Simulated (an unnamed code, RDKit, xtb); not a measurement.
**Isomers of C3H10BFS, a sample narrowed down**

A sample of isomers of C3H10BFS is drawn. Aim: find which of them has the lowest free energy at 298.15 K, then its properties. The sample is small against all isomers, and the most stable one of this formula need not be in it.

Plan: many cheap relaxations first (GFN2-xTB), then density-functional screening, relaxation at r2SCAN-D4/def2-SVP, vibrations (at GFN2-xTB) and a final energy. The numbers are computed, not measured.

### Step 1. Drawing up candidates

Isomers were taken from a list of plausible structures; this is a sample, not all of them. That gives 4 candidates.

| label | SMILES | spin |
| --- | --- | --- |
| c285 | CC[S@+](C)[BH2-]F | singlet |
| c319 | [BH3-][S@+](C)[C@@H](C)F | singlet |
| c386 | C[S+](C)[BH2-]CF | singlet |
| c881 | C[BH2-][S@+](C)CF | singlet |

Candidates are built by distance geometry, with a force field where one applies, in up to four conformers (letters a to d).

### Step 2. First filter: tight binding

All 12 starts are relaxed the same way. One of them, c881a (taken from a list of plausible isomers, embedded by distance geometry and UFF), in full:

Input file start.xyz:

```xyz
16
c881a
C     -1.051186    -0.416537     2.848822
C      1.132556     0.202789    -0.036948
C     -1.404664     0.996026    -1.199159
B     -1.237685     0.673544     1.748447
F     -1.007319     0.492367    -2.450150
S     -0.664636     0.082012     0.054280
H     -1.523861    -1.349378     2.556011
H      0.058802    -0.633677     2.924897
H     -1.367574    -0.078459     3.815310
H     -0.648145     1.660494     2.001301
H     -2.393775     0.924038     1.633111
H      1.479710    -0.176821    -1.013086
H      1.418493     1.281838     0.058569
H      1.587956    -0.362147     0.775058
H     -1.162747     2.062677    -1.159878
H     -2.499920     0.862402    -1.152291
```

Command:

```bash
$ xtb start.xyz --gfn 2 --opt
```

Standard output, shortened:

```text
* xtb version 6.7.1
[...]
          :  # basis functions                  40          :
[...]
          :  # electrons                        38          :
[...]
          :  Hamiltonian                  GFN2-xTB          :
[...]
          :  net charge                          0          :
          :  unpaired electrons                  0          :
[...]
   *** convergence criteria satisfied after 12 iterations ***
[...]
   *** GEOMETRY OPTIMIZATION CONVERGED AFTER 23 ITERATIONS ***
[...]
   *** convergence criteria satisfied after 3 iterations ***
[...]
         ::                     SUMMARY                     ::
         :::::::::::::::::::::::::::::::::::::::::::::::::::::
         :: total energy             -20.712669460189 Eh    ::
         :: gradient norm              0.000472481789 Eh/a0 ::
         :: HOMO-LUMO gap              4.092505950299 eV    ::
         ::.................................................::
         :: SCC energy               -20.903781135688 Eh    ::
         :: -> isotropic ES            0.048477588923 Eh    ::
         :: -> anisotropic ES          0.005998662608 Eh    ::
         :: -> anisotropic XC          0.003529024839 Eh    ::
         :: -> dispersion             -0.010762904662 Eh    ::
         :: repulsion energy           0.191111675499 Eh    ::
         :: add. restraining           0.000000000000 Eh    ::
         :: total charge              -0.000000000000 e     ::
         :::::::::::::::::::::::::::::::::::::::::::::::::::::
[...]
        19        2.0000           -0.3858532             -10.4996 (HOMO)
        20                         -0.2354564              -6.4071 (LUMO)
[...]
     #   Z          covCN         q      C6AA      α(0)
     1   6          3.674    -0.178    24.248     7.056
     2   6          3.744    -0.090    22.282     6.734
     3   6          3.600     0.118    19.177     6.334
     4   5          3.612     0.191    18.968     7.128
     5   9          0.800    -0.225    11.495     4.005
     6  16          2.816     0.076   137.987    19.771
     7   1          0.925     0.004     2.995     2.706
     8   1          0.925    -0.002     3.094     2.751
     9   1          0.925     0.016     2.792     2.613
    10   1          0.931    -0.170     8.758     4.627
    11   1          0.933    -0.152     7.764     4.357
    12   1          0.925     0.081     1.967     2.193
    13   1          0.925     0.079     1.992     2.207
    14   1          0.925     0.082     1.962     2.191
[...]
     #   Z sym  total        # sym  WBO       # sym  WBO       # sym  WBO
 ---------------------------------------------------------------------------
     1   6      3.963 --     8      0.989     7      0.989     4      0.987
                             9      0.981
     2   6      3.966 --     6      1.000    12      0.979    13      0.978
                            14      0.976
     3   6      3.896 --     6      0.974     5      0.965    16      0.964
                            15      0.962
     4   5      3.453 --     1      0.987    10      0.951    11      0.950
                             6      0.525
     5   9      1.043 --     3      0.965
     6  16      2.617 --     2      1.000     3      0.974     4      0.525
     7   1      1.000 --     1      0.989
     8   1      1.000 --     1      0.989
     9   1      0.999 --     1      0.981
[...]
molecular dipole:
                 x           y           z       tot (Debye)
 q only:        0.607      -0.039      -0.768
   full:        0.734       0.131      -0.627       2.475
molecular quadrupole (traceless):
[...]
          | TOTAL ENERGY              -20.712669460189 Eh   |
          | GRADIENT NORM               0.000472481789 Eh/α |
          | HOMO-LUMO GAP               4.092505950299 eV   |
           -------------------------------------------------
[...]
```

### Step 3. What the search left

12 of the 12 relaxations converged. 12 distinct structures remain:

| label | start | SMILES after | spin | energy (kcal/mol) |
| --- | --- | --- | --- | --- |
| c285c | drawn | CC[S@+](C)[BH2-]F | singlet | 0.0 |
| c285a | drawn | CC[S@+](C)[BH2-]F | singlet | 0.9 |
| c285b | drawn | CC[S@+](C)[BH2-]F | singlet | 2.2 |
| c319b | drawn | [BH3-][S@+](C)[C@@H](C)F | singlet | 34.3 |
| c319a | drawn | [BH3-][S@+](C)[C@@H](C)F | singlet | 34.9 |
| c386c | drawn | C[S+](C)[BH2-]CF | singlet | 35.8 |
| c386a | drawn | C[S+](C)[BH2-]CF | singlet | 39.5 |
| c386b | drawn | C[S+](C)[BH2-]CF | singlet | 40.2 |
| c881a | drawn | C[BH2-][S@+](C)CF | singlet | 43.5 |
| c881c | drawn | C[BH2-][S@+](C)CF | singlet | 43.8 |
| c881b | drawn | C[BH2-][S@+](C)CF | singlet | 45.3 |
| c881d | drawn | C[BH2-][S@+](C)CF | singlet | 45.5 |

### Step 4. Second filter: single points

A choice of the minima (the low ones first, few conformers of a pattern, up to a cap) and the lowest that fell apart get a single point at r2SCAN-D4/def2-SVP on the tight-binding geometry, and one at HF/STO-3G for comparison. The lowest singlets are also tried as triplets at the same geometry (label ending in t). The first, c285c:

Input file input.yaml:

```yaml
basis:
  gaussian: {orbitals: def2-SVP}
crystal:
  periodic: [false, false, false]
  atoms:
    - {symbol: C, position_ang: [3.368899, -0.237342, 0.696703]}
    - {symbol: C, position_ang: [2.956444, -1.691414, 0.780380]}
    - {symbol: C, position_ang: [0.621940, -1.137270, -0.697563]}
    - {symbol: B, position_ang: [0.413222, -0.680322, 2.252926]}
    - {symbol: F, position_ang: [0.554700, 0.560594, 1.692030]}
    - {symbol: S, position_ang: [1.142539, -1.991954, 0.819115]}
    - {symbol: H, position_ang: [3.072049, 0.204117, -0.251583]}
    - {symbol: H, position_ang: [2.924967, 0.338423, 1.503137]}
    - {symbol: H, position_ang: [4.451846, -0.168499, 0.780419]}
    - {symbol: H, position_ang: [3.338956, -2.266507, -0.063471]}
    - {symbol: H, position_ang: [3.310835, -2.144213, 1.705952]}
    - {symbol: H, position_ang: [1.251926, -1.459040, -1.520383]}
    - {symbol: H, position_ang: [0.676647, -0.063805, -0.546710]}
    - {symbol: H, position_ang: [-0.407119, -1.430638, -0.877991]}
    - {symbol: H, position_ang: [1.135165, -0.875019, 3.173120]}
    - {symbol: H, position_ang: [-0.715932, -1.029203, 2.339862]}
hamiltonian: {xc: {name: r2SCAN}, dispersion: d4}
scf: {lower_state_search: "off"}
total_charge: 0
```

Command:

```bash
$ dft run input.yaml --threads 4 --pin off --max-ram 7830MiB --events-out events.jsonl --progress --plain --runs-dir runs
```

Standard output, shortened:

```text
Warning: RAYON_NUM_THREADS=4 ignored (pool sized by the plan → 4); use --threads N
Functional definition: r2SCAN
  name "r2SCAN"
[...]
1561 factors; their error is unknown
[...]
mean field -17491.16790047 eV, -642.7885644027 hartree, gradient 6.4e-6 eV, S^2 0.000000; 0 other end points of the search recorded, 0 dependent functions left out
reference -17491.16791152 eV, -642.7885648089 hartree; 29, 29 occupied and 109, 109 virtual orbitals, 1561 factors
Total energy: -17491.26448565 eV, -642.7921138429 hartree
Checks for a lower state left out: stability, starts, cluster_reference, orbital_swaps, neighbouring_geometries, increment
```

Run time: 1.9 s. Hardware: 4 threads of Arm Neoverse V2, shared host; peak memory 0.18 GiB.

Relative energies in kcal/mol, each column from its lowest structure that stays in one piece:

| label | SMILES | spin | GFN2-xTB | HF/STO-3G | r2SCAN-D4/def2-SVP |
| --- | --- | --- | --- | --- | --- |
| c285c | CC[S@+](C)[BH2-]F | singlet | 0.0 | 0.0 | 0.0 |
| c285a | CC[S@+](C)[BH2-]F | singlet | 0.9 | 0.4 | 1.6 |
| c319a | [BH3-][S@+](C)[C@@H](C)F | singlet | 34.9 | 32.9 | 41.3 |
| c319b | [BH3-][S@+](C)[C@@H](C)F | singlet | 34.3 | 33.8 | 41.8 |
| c285ct | CC[S@+](C)[BH2-]F | triplet | – | – | 143.5 |
| c319at | [BH3-][S@+](C)[C@@H](C)F | triplet | – | – | 183.0 |

### Step 5. Relaxing the best candidates

3 candidates are relaxed at r2SCAN-D4/def2-SVP (chosen among the lowest in one piece, one conformer a pattern, with other spins of them). The first, c285c:

Input file input.yaml:

```yaml
crystal:
  periodic: [false, false, false]
  atoms:
    - symbol: C
      position_ang: [3.368899, -0.237342, 0.696703]
    - symbol: C
      position_ang: [2.956444, -1.691414, 0.780380]
    - symbol: C
      position_ang: [0.621940, -1.137270, -0.697563]
    - symbol: B
      position_ang: [0.413222, -0.680322, 2.252926]
    - symbol: F
      position_ang: [0.554700, 0.560594, 1.692030]
    - symbol: S
      position_ang: [1.142539, -1.991954, 0.819115]
    - symbol: H
      position_ang: [3.072049, 0.204117, -0.251583]
    - symbol: H
      position_ang: [2.924967, 0.338423, 1.503137]
    - symbol: H
      position_ang: [4.451846, -0.168499, 0.780419]
    - symbol: H
      position_ang: [3.338956, -2.266507, -0.063471]
    - symbol: H
      position_ang: [3.310835, -2.144213, 1.705952]
    - symbol: H
      position_ang: [1.251926, -1.459040, -1.520383]
    - symbol: H
      position_ang: [0.676647, -0.063805, -0.546710]
    - symbol: H
      position_ang: [-0.407119, -1.430638, -0.877991]
    - symbol: H
      position_ang: [1.135165, -0.875019, 3.173120]
    - symbol: H
      position_ang: [-0.715932, -1.029203, 2.339862]
basis:
  gaussian: {orbitals: def2-SVP}
scf: {lower_state_search: "off"}
relax: {f_tol: 0.006}
hamiltonian: {xc: {name: r2SCAN}, dispersion: d4}
```

Command:

```bash
$ dft run input.yaml --threads 4 --pin off --max-ram 7830MiB --events-out events.jsonl --progress --plain --runs-dir runs
```

Standard output, shortened:

```text
Warning: RAYON_NUM_THREADS=4 ignored (pool sized by the plan → 4); use --threads N
[...]
[... 2 set-up lines as earlier in the session ...]
[...]
1561 factors; their error is unknown
[...]
mean field -17491.16789994 eV, -642.7885643833 hartree, gradient 9.1e-6 eV, S^2 0.000000; 0 other end points of the search recorded, 0 dependent functions left out
[...]
reference -17491.16791099 eV, -642.7885647894 hartree; 29, 29 occupied and 109, 109 virtual orbitals, 1561 factors
relax step   1: F+E_penalty+E_count = -17491.26447407 eV  Δ(F+E_penalty+E_count) = +0.000e0 eV  max|allowed force component| = 8.293e-1 eV/Å  Δτ_max = 0.0000 Å  (18 SCF iters, accepted)
[...]
relax step   4: F+E_penalty+E_count = -17491.35429702 eV  Δ(F+E_penalty+E_count) = -1.665e-3 eV  max|allowed force component| = 8.328e-2 eV/Å  Δτ_max = 0.0210 Å  (20 SCF iters, accepted)
[...]
Atom 7 at     2.966935     0.413015     1.466956 Å, force     0.000789    -0.001013    -0.001241 eV/Å
Atom 8 at     4.491322    -0.163513     0.726978 Å, force    -0.001376     0.000187     0.000391 eV/Å
Atom 9 at     3.375479    -2.297926     0.007799 Å, force    -0.000282     0.000843     0.000586 eV/Å
Atom 10 at     3.279644    -2.091900     1.768195 Å, force    -0.000823     0.000479    -0.000657 eV/Å
Atom 11 at     1.172839    -1.517762    -1.557228 Å, force    -0.000440    -0.000212     0.000267 eV/Å
Atom 12 at     0.725524    -0.052447    -0.573193 Å, force    -0.000205     0.000093     0.000170 eV/Å
Atom 13 at    -0.454709    -1.380588    -0.810166 Å, force    -0.000113     0.000337    -0.000256 eV/Å
Atom 14 at     1.083458    -1.026250     3.205692 Å, force     0.002054    -0.001700     0.001151 eV/Å
Atom 15 at    -0.764324    -1.068757     2.243153 Å, force    -0.001809    -0.000009     0.000291 eV/Å
Dipole moment:     0.537687    -0.325371    -0.738904 e Å
Checks for a lower state left out: stability, starts, cluster_reference, orbital_swaps, neighbouring_geometries, increment
```

Wall time 29 s (4 threads of Arm Neoverse V2, shared host); peak memory 0.19 GiB.

Energy change by step (eV): 0.0000, -0.0785, -0.0882, -0.0898, -0.0905, -0.0907, -0.0914, -0.0916, -0.0917, -0.0917, -0.0917, -0.0918, -0.0918.

After the run. Bond lengths: C1–C2 1.518 Å, B4–F5 1.389 Å, C2–S6 1.831 Å, C3–S6 1.808 Å, B4–S6 2.052 Å, C1–H7 1.101 Å, C1–H8 1.098 Å, C1–H9 1.102 Å, C2–H10 1.103 Å, C2–H11 1.102 Å, C3–H12 1.099 Å, C3–H13 1.099 Å, C3–H14 1.099 Å, B4–H15 1.224 Å, B4–H16 1.223 Å. Some angles: C1–C2–S6 116.4°, F5–B4–S6 106.1°, C2–S6–C3 102.3°, C2–S6–B4 105.1°, C3–S6–B4 100.6°, C1–C2–H10 112.2°, C1–C2–H11 111.5°, S6–C2–H10 106.3°, S6–C2–H11 102.5°, C2–C1–H7 111.8°.

### Step 6. After refinement

| label | spin | r2SCAN-D4/def2-SVP (kcal/mol) | r2SCAN-D4/def2-SVP, relaxed (kcal/mol) | time | note |
| --- | --- | --- | --- | --- | --- |
| c285c | singlet | 0.0 | 0.0 | 29 s |  |
| c319a | singlet | 41.3 | 41.6 | 23 s |  |
| c285ct | triplet | 143.5 | 62.8 | 4.6 min | fell apart ([CH2][CH3].[CH3][S][BH2][F] ‡) |

‡ marks the bonded skeleton alone, with all bonds drawn single: no Lewis structure was assigned that passes a check against the bond lengths.

c285c: Bond lengths: C1–C2 1.518 Å, B4–F5 1.389 Å, C2–S6 1.831 Å, C3–S6 1.808 Å, B4–S6 2.052 Å, C1–H7 1.101 Å, C1–H8 1.098 Å, C1–H9 1.102 Å, C2–H10 1.103 Å, C2–H11 1.102 Å, C3–H12 1.099 Å, C3–H13 1.099 Å, C3–H14 1.099 Å, B4–H15 1.224 Å, B4–H16 1.223 Å. Some angles: C1–C2–S6 116.4°, F5–B4–S6 106.1°, C2–S6–C3 102.3°, C2–S6–B4 105.1°, C3–S6–B4 100.6°, C1–C2–H10 112.2°, C1–C2–H11 111.5°, S6–C2–H10 106.3°, S6–C2–H11 102.5°, C2–C1–H7 111.8°.

c319a: Bond lengths: C2–C3 1.505 Å, C2–F5 1.371 Å, C1–S6 1.808 Å, C2–S6 1.850 Å, B4–S6 1.952 Å, B4–H7 1.218 Å, B4–H8 1.219 Å, B4–H9 1.222 Å, C1–H10 1.098 Å, C1–H11 1.099 Å, C1–H12 1.098 Å, C2–H13 1.106 Å, C3–H14 1.100 Å, C3–H15 1.100 Å, C3–H16 1.099 Å. Some angles: C3–C2–F5 110.4°, C3–C2–S6 110.5°, F5–C2–S6 109.6°, C1–S6–C2 98.3°, C1–S6–B4 103.8°, C2–S6–B4 106.2°, C2–C3–H14 110.8°, C2–C3–H15 108.9°, C2–C3–H16 110.0°, C3–C2–H13 112.8°.

c285ct: Bond lengths: C1–C2 1.485 Å, B4–F5 1.376 Å, C3–S6 1.801 Å, B4–S6 1.895 Å, C1–H7 1.102 Å, C1–H8 1.102 Å, C1–H9 1.110 Å, C2–H10 1.094 Å, C2–H11 1.095 Å, C3–H12 1.105 Å, C3–H13 1.099 Å, C3–H14 1.098 Å, B4–H15 1.247 Å, B4–H16 1.250 Å. Some angles: F5–B4–S6 113.6°, C3–S6–B4 102.9°, C1–C2–H10 121.2°, C1–C2–H11 120.4°, C2–C1–H7 112.2°, C2–C1–H8 112.0°, C2–C1–H9 111.6°, F5–B4–H15 116.4°, F5–B4–H16 115.8°, S6–B4–H15 104.7°.

### Step 7. Are they minima? Harmonic frequencies

The lowest few in one piece go on as finalists (c285ct drops out). In this search the thermal terms come from GFN2-xTB at its own nearest minimum. The first, c285c:

Input file start.xyz:

```xyz
16
c285c
C      3.392121    -0.213348     0.671459
C      2.957529    -1.661523     0.806030
C      0.610411    -1.138379    -0.692605
B      0.402177    -0.701234     2.242136
F      0.612854     0.584805     1.760208
S      1.153445    -1.972057     0.817309
H      3.092378     0.215772    -0.296781
H      2.966935     0.413015     1.466956
H      4.491322    -0.163513     0.726978
H      3.375479    -2.297926     0.007799
H      3.279644    -2.091900     1.768195
H      1.172839    -1.517762    -1.557228
H      0.725524    -0.052447    -0.573193
H     -0.454709    -1.380588    -0.810166
H      1.083458    -1.026250     3.205692
H     -0.764324    -1.068757     2.243153
```

Command:

```bash
$ xtb start.xyz --gfn 2 --ohess tight
```

Standard output, shortened:

```text
* xtb version 6.7.1
[...]
          :  # basis functions                  40          :
[...]
          :  # electrons                        38          :
[...]
          :  Hamiltonian                  GFN2-xTB          :
[...]
          :  net charge                          0          :
          :  unpaired electrons                  0          :
[...]
   *** convergence criteria satisfied after 12 iterations ***
[...]
   *** GEOMETRY OPTIMIZATION CONVERGED AFTER 13 ITERATIONS ***
[...]
   *** convergence criteria satisfied after 3 iterations ***
[...]
         ::                     SUMMARY                     ::
         :::::::::::::::::::::::::::::::::::::::::::::::::::::
         :: total energy             -20.782022258058 Eh    ::
         :: gradient norm              0.000197373487 Eh/a0 ::
         :: HOMO-LUMO gap              4.649586833506 eV    ::
         ::.................................................::
         :: SCC energy               -20.980233873308 Eh    ::
         :: -> isotropic ES            0.055759439075 Eh    ::
         :: -> anisotropic ES          0.000393576104 Eh    ::
         :: -> anisotropic XC          0.006314319494 Eh    ::
         :: -> dispersion             -0.010849704308 Eh    ::
         :: repulsion energy           0.198211615250 Eh    ::
         :: add. restraining           0.000000000000 Eh    ::
         :: total charge               0.000000000000 e     ::
         :::::::::::::::::::::::::::::::::::::::::::::::::::::
[...]
        19        2.0000           -0.3889133             -10.5829 (HOMO)
        20                         -0.2180441              -5.9333 (LUMO)
[...]
molecular dipole:
                 x           y           z       tot (Debye)
 q only:        0.947      -0.902      -1.269
   full:        1.042      -0.641      -1.380       4.687
molecular quadrupole (traceless):
[...]
          | TOTAL ENERGY              -20.782022258058 Eh   |
          | TOTAL ENTHALPY            -20.644016277634 Eh   |
          | TOTAL FREE ENERGY         -20.687663874136 Eh   |
          | GRADIENT NORM               0.000197358870 Eh/α |
[...]
```

Hardware: 4 threads of Arm Neoverse V2, shared host.

### Step 8. Zero-point energy and free-energy terms

As xtb prints them, at 298.15 K, with its own treatment of low modes:

| label | SMILES | spin | lowest mode (cm⁻¹) | zero-point (kcal/mol) | G − E (kcal/mol) |
| --- | --- | --- | --- | --- | --- |
| c285c | CC[S@+](C)[BH2-]F | singlet | 62 | 80.3 | 59.2 |
| c319a | [BH3-][S@+](C)[C@@H](C)F | singlet | 60 | 78.6 | 57.6 |

### Step 9. The final energy

Single points at CCSD(T)/def2-SVP + MP2/def2-TZVPP - MP2/def2-SVP on the refined geometries decide the order.

c285c, CCSD(T)/def2-SVP:

Input file input.yaml:

```yaml
crystal:
  periodic: [false, false, false]
  atoms:
    - symbol: C
      position_ang: [3.392121, -0.213348, 0.671459]
    - symbol: C
      position_ang: [2.957529, -1.661523, 0.806030]
    - symbol: C
      position_ang: [0.610411, -1.138379, -0.692605]
    - symbol: B
      position_ang: [0.402177, -0.701234, 2.242136]
    - symbol: F
      position_ang: [0.612854, 0.584805, 1.760208]
    - symbol: S
      position_ang: [1.153445, -1.972057, 0.817309]
    - symbol: H
      position_ang: [3.092378, 0.215772, -0.296781]
    - symbol: H
      position_ang: [2.966935, 0.413015, 1.466956]
    - symbol: H
      position_ang: [4.491322, -0.163513, 0.726978]
    - symbol: H
      position_ang: [3.375479, -2.297926, 0.007799]
    - symbol: H
      position_ang: [3.279644, -2.091900, 1.768195]
    - symbol: H
      position_ang: [1.172839, -1.517762, -1.557228]
    - symbol: H
      position_ang: [0.725524, -0.052447, -0.573193]
    - symbol: H
      position_ang: [-0.454709, -1.380588, -0.810166]
    - symbol: H
      position_ang: [1.083458, -1.026250, 3.205692]
    - symbol: H
      position_ang: [-0.764324, -1.068757, 2.243153]
basis:
  gaussian:
    orbitals: def2-SVP
correlation:
  method: ccsd_t
  frozen_orbitals: {F: 1, H: 0, B: 1, C: 1, S: 5}
```

Command:

```bash
$ dft run input.yaml --threads 4 --pin off --max-ram 7830MiB --events-out events.jsonl --progress --plain --runs-dir runs
```

Standard output, shortened:

```text
Warning: RAYON_NUM_THREADS=4 ignored (pool sized by the plan → 4); use --threads N
Functional definition: HF
  name "HF"
[...]
1389 factors; integrals over basis functions are off by at most 1.3e-3 eV
[...]
mean field -17437.13902776 eV, -640.8030399527 hartree, gradient 1.4e-6 eV, S^2 0.000000; 0 other end points of the search recorded, 0 dependent functions left out
10 core orbitals not correlated: weight in the atoms' cores, before any rotation towards them, 1.000 or more for the frozen orbitals, at most 0.000 for the correlated occupied ones
reference -17437.13902776 eV, -640.8030399527 hartree; 19, 19 occupied and 109, 109 virtual orbitals, 1389 factors
second order -23.48813671 eV of doubles, -0.00000000 eV of singles
cycle   1  -24.72764788 eV  change    -1.2e0 eV  update   1.0e-1
[...]
cycle   9  -25.48089211 eV  change    5.3e-7 eV  update   1.7e-5
perturbative correction -0.69726956 eV, -0.0256241838 hartree
Total energy: -17463.31718943 eV, -641.7650696500 hartree
```

Wall time 23 s (4 threads of Arm Neoverse V2, shared host); peak memory 1.1 GiB.

(Continued in part 2 of 2.)
